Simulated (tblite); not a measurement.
# SiAsH5O (SMILES O[AsH][SiH3]) at GFN2-xTB

What is the energy change on altering one bond length of SiAsH5O at GFN2-xTB? Input form: a Python script.

The results are computed with tblite 0.8.0.

17 further runs of the same task are left out: 17 set aside as unsound or not needed.

## (1) The system as given

The species is SiAsH5O (8 atoms), meant as a singlet with charge 0. As SMILES, `O[AsH][SiH3]`. Geometry: optimised at GFN2-xTB. This is one conformer, not always the lowest.

Bond lengths: O1–As2 1.811 Å, As2–Si3 2.330 Å, O1–H4 0.957 Å, As2–H5 1.517 Å, Si3–H6 1.470 Å, Si3–H7 1.465 Å, Si3–H8 1.469 Å. Angles: O1–As2–Si3 93.2°, O1–As2–H5 96.5°, Si3–As2–H5 91.5°, As2–O1–H4 111.2°, As2–Si3–H6 110.2°, As2–Si3–H7 113.1°, As2–Si3–H8 109.7°, H6–Si3–H7 108.1°, H6–Si3–H8 107.7°, H7–Si3–H8 107.8°.

## (2) The harmonic vibrations at GFN2-xTB

Input file start.xyz:

```xyz
8

O     -1.269256     0.271636    -1.378831
As    -0.549845     1.195536     0.002970
Si     0.598291    -0.661583     0.816694
H     -2.004948     0.745958    -1.765768
H      0.681246     1.682105    -0.737160
H      1.613553    -0.242072     1.792758
H      1.268533    -1.430333    -0.235454
H     -0.337575    -1.561247     1.504790
```

Input file script.py:

```python
import json
import numpy as np
from tblite.interface import Calculator
from tblite.interface import symbols_to_numbers
from ase.data import atomic_masses

symbols = list(map(str, np.loadtxt("start.xyz", skiprows=2, usecols=0, dtype=str, ndmin=1)))
numbers = np.array(symbols_to_numbers(symbols))
positions = np.loadtxt("start.xyz", skiprows=2, usecols=(1, 2, 3), ndmin=2) / 0.52917721

calc = Calculator("GFN2-xTB", numbers, positions, charge=0, uhf=0)
calc.set("verbosity", 0)
calc.set("accuracy", 0.01)
result = calc.singlepoint()
h = 0.005  # bohr
n = positions.size
H, D = np.zeros((n, n)), np.zeros((n, 3))
for a in range(n):
    g, d = [], []
    for sign in (1, -1):
        x = positions.ravel().copy()
        x[a] += sign * h
        calc.update(x.reshape(-1, 3))
        y = calc.singlepoint()
        g.append(y.get('gradient').ravel())
        d.append(y.get('dipole'))
    H[a], D[a] = (g[0] - g[1]) / (2 * h), (d[0] - d[1]) / (2 * h)
mass = np.repeat(atomic_masses[numbers], 3)
H = (H + H.T) / 2 / np.sqrt(np.outer(mass, mass))
# project out translations and rotations
com = positions - atomic_masses[numbers] @ positions / atomic_masses[numbers].sum()
T = [np.tile(v, len(numbers)) for v in np.eye(3)] + [np.cross(com, v).ravel() for v in np.eye(3)]
U, sv, _ = np.linalg.svd((np.array(T) * np.sqrt(mass)).T)
Q = U[:, (sv > 1e-3 * sv.max()).sum():]
w, V = np.linalg.eigh(Q.T @ H @ Q)
freq = np.sign(w) * np.sqrt(np.abs(w)) * 5140.487
inten = (((Q @ V).T / np.sqrt(mass)) @ D) ** 2
inten = inten.sum(axis=1) * 974.88
print(f"E = {result.get('energy'):.8f} Eh, max gradient {np.abs(result.get('gradient')).max():.2e} Eh/bohr")
print("mode   frequency/cm^-1   IR/(km/mol)")
for i, (v, s) in enumerate(zip(freq, inten), 1):
    print(f"{i:4d} {v:14.2f} {s:14.3f}")
zpe = freq[freq > 0].sum() / 2 / 219474.63
print(f"imaginary modes: {(freq < -10).sum()}, zero-point energy {zpe:.6f} Eh = {zpe * 2625.4996:.4f} kJ/mol")
out = {k: np.asarray(result.get(k)).tolist() for k in ("energy", "gradient", "charges", "dipole", "orbital-energies", "orbital-occupations")}
out.update(symbols=symbols, positions=(positions * 0.529177210903).tolist(), frequencies=freq.tolist(), intensities=inten.tolist(), zpe=zpe)
json.dump(out, open("results.json", "w"))
```

Started as:

```sh
python script.py
```

Standard output:

```text
E = -10.72619104 Eh, max gradient 1.94e-05 Eh/bohr
mode   frequency/cm^-1   IR/(km/mol)
   1          79.02          0.055
   2         155.89          2.812
   3         235.16         98.431
   4         367.79          0.532
   5         432.99         47.616
   6         461.99         17.187
   7         528.73        183.400
   8         666.19         40.536
   9         770.11        472.193
  10         774.07         29.881
  11         781.56        273.749
  12         801.94        152.396
  13         947.60        117.306
  14        1828.68        735.589
  15        2199.81        282.692
  16        2205.44        368.870
  17        2238.64        273.571
  18        3612.75          5.382
imaginary modes: 0, zero-point energy 0.043486 Eh = 114.1737 kJ/mol
```

Run time: 1.3 s. Hardware: 1 thread of Intel Xeon at 2.50GHz (Skylake/Cascade Lake), shared host.

## (3) The distorted shape: energy and gradient at GFN2-xTB

Input file script.py:

```python
import json
import numpy as np
from tblite.interface import Calculator

symbols = ["O", "As", "Si", "H", "H", "H", "H", "H"]
numbers = np.array([8, 33, 14, 1, 1, 1, 1, 1])
positions = np.array([  # bohr
    [-2.606032, 0.732995, -2.298948],
    [-1.213607, 2.481010, 0.292981],
    [0.944706, -1.030271, 1.840913],
    [-4.010590, 1.625720, -3.008219],
    [1.105692, 3.373414, -1.134537],
    [2.832448, -0.247981, 3.721152],
    [2.435403, -2.685735, -0.434240],
    [-0.848833, -2.737922, 3.097826],
])

calc = Calculator("GFN2-xTB", numbers, positions, charge=0, uhf=0)
calc.set("verbosity", 0)
calc.set("accuracy", 0.1)
calc.add("spin-polarization", 1.0)
result = calc.singlepoint()

print(f"Total energy: {result.get('energy') * 27.211386:.8f} eV")
eps = np.atleast_2d(result.get("orbital-energies")) * 27.211386
occ = np.atleast_2d(result.get("orbital-occupations"))
filled = occ.sum(axis=0) if eps.shape[0] == 1 else occ[0]
homo = np.nonzero(filled > 0.5)[0].max()
print("  MO   occupation   energy/eV")
for i in range(max(0, homo - 4), min(eps.shape[1], homo + 5)):
    print(f"{i + 1:4d} {filled[i]:10.4f} {eps[0, i]:12.4f}")
mu = result.get("dipole") * 2.541746
print(f"Dipole moment: {np.linalg.norm(mu):.4f} D, components " + " ".join(f"{c:.4f}" for c in mu))
q = result.get("charges")
g = result.get("gradient")
print("atom     charge      dE/dx        dE/dy        dE/dz   (Eh/bohr)")
for i, s in enumerate(symbols):
    print(f"{s:<2}{i + 1:<3} {q[i]:9.4f} {g[i, 0]:12.7f} {g[i, 1]:12.7f} {g[i, 2]:12.7f}")
print(f"gradient norm {np.linalg.norm(g):.6f} Eh/bohr")
out = {k: np.asarray(result.get(k)).tolist() for k in ("energy", "gradient", "charges", "dipole", "orbital-energies", "orbital-occupations")}
out.update(symbols=symbols, positions=(positions * 0.529177210903).tolist())
json.dump(out, open("results.json", "w"))
```

Started as:

```sh
python script.py
```

Standard output:

```text
Total energy: -291.60815486 eV
  MO   occupation   energy/eV
   6     1.0000     -12.7906
   7     1.0000     -11.7619
   8     1.0000     -11.4205
   9     1.0000     -11.1262
  10     1.0000     -10.0220
  11     0.0000      -5.7942
  12     0.0000      -5.2876
  13     0.0000      -4.8223
  14     0.0000      -4.2917
Dipole moment: 1.2490 D, components -0.8768 0.8882 0.0482
atom     charge      dE/dx        dE/dy        dE/dz   (Eh/bohr)
O 1     -0.4747    0.0004262   -0.0005616   -0.0006231
As2      0.0706   -0.0010342    0.0010263    0.0015893
Si3      0.4553   -0.0151583    0.0171636    0.0245074
H 4      0.2931   -0.0002103    0.0000950   -0.0000275
H 5     -0.0528    0.0003910   -0.0001323   -0.0004092
H 6     -0.0979   -0.0006097    0.0007566    0.0009566
H 7     -0.1068    0.0170492   -0.0190553   -0.0269757
H 8     -0.0868   -0.0008538    0.0007078    0.0009822
gradient norm 0.050164 Eh/bohr
```

It took 0.93 s on 1 thread of Intel Xeon at 2.50GHz (Skylake/Cascade Lake), shared host.

## (4) Results

Level: GFN2-xTB.

```
                                                          quantity         value
                                         first shape: total energy  -10.72619 Eh
                                        first shape: dipole moment        0.94 D
                                          first shape: HOMO energy     -10.01 eV
                                          first shape: LUMO energy      -5.52 eV
                                        first shape: HOMO–LUMO gap       4.49 eV
                             first shape: largest force on an atom    0.001 eV/Å
                           first shape: lowest harmonic wavenumber       79 cm⁻¹
                          first shape: highest harmonic wavenumber     3613 cm⁻¹
                                    first shape: zero-point energy  114.2 kJ/mol
                                     distorted shape: total energy  -10.71640 Eh
                                    distorted shape: dipole moment        1.25 D
                                      distorted shape: HOMO energy     -10.02 eV
                                      distorted shape: LUMO energy      -5.79 eV
                                    distorted shape: HOMO–LUMO gap       4.23 eV
                         distorted shape: largest force on an atom    1.911 eV/Å
energy change with the Si3–H7 bond stretched from 1.465 to 1.685 Å      0.266 eV
```

What this shows: With the Si3–H7 bond stretched from 1.465 to 1.685 Å the energy rises by 0.27 eV (6.1 kcal/mol). All 18 modes (first shape) are real, so the shape is a minimum at this level.
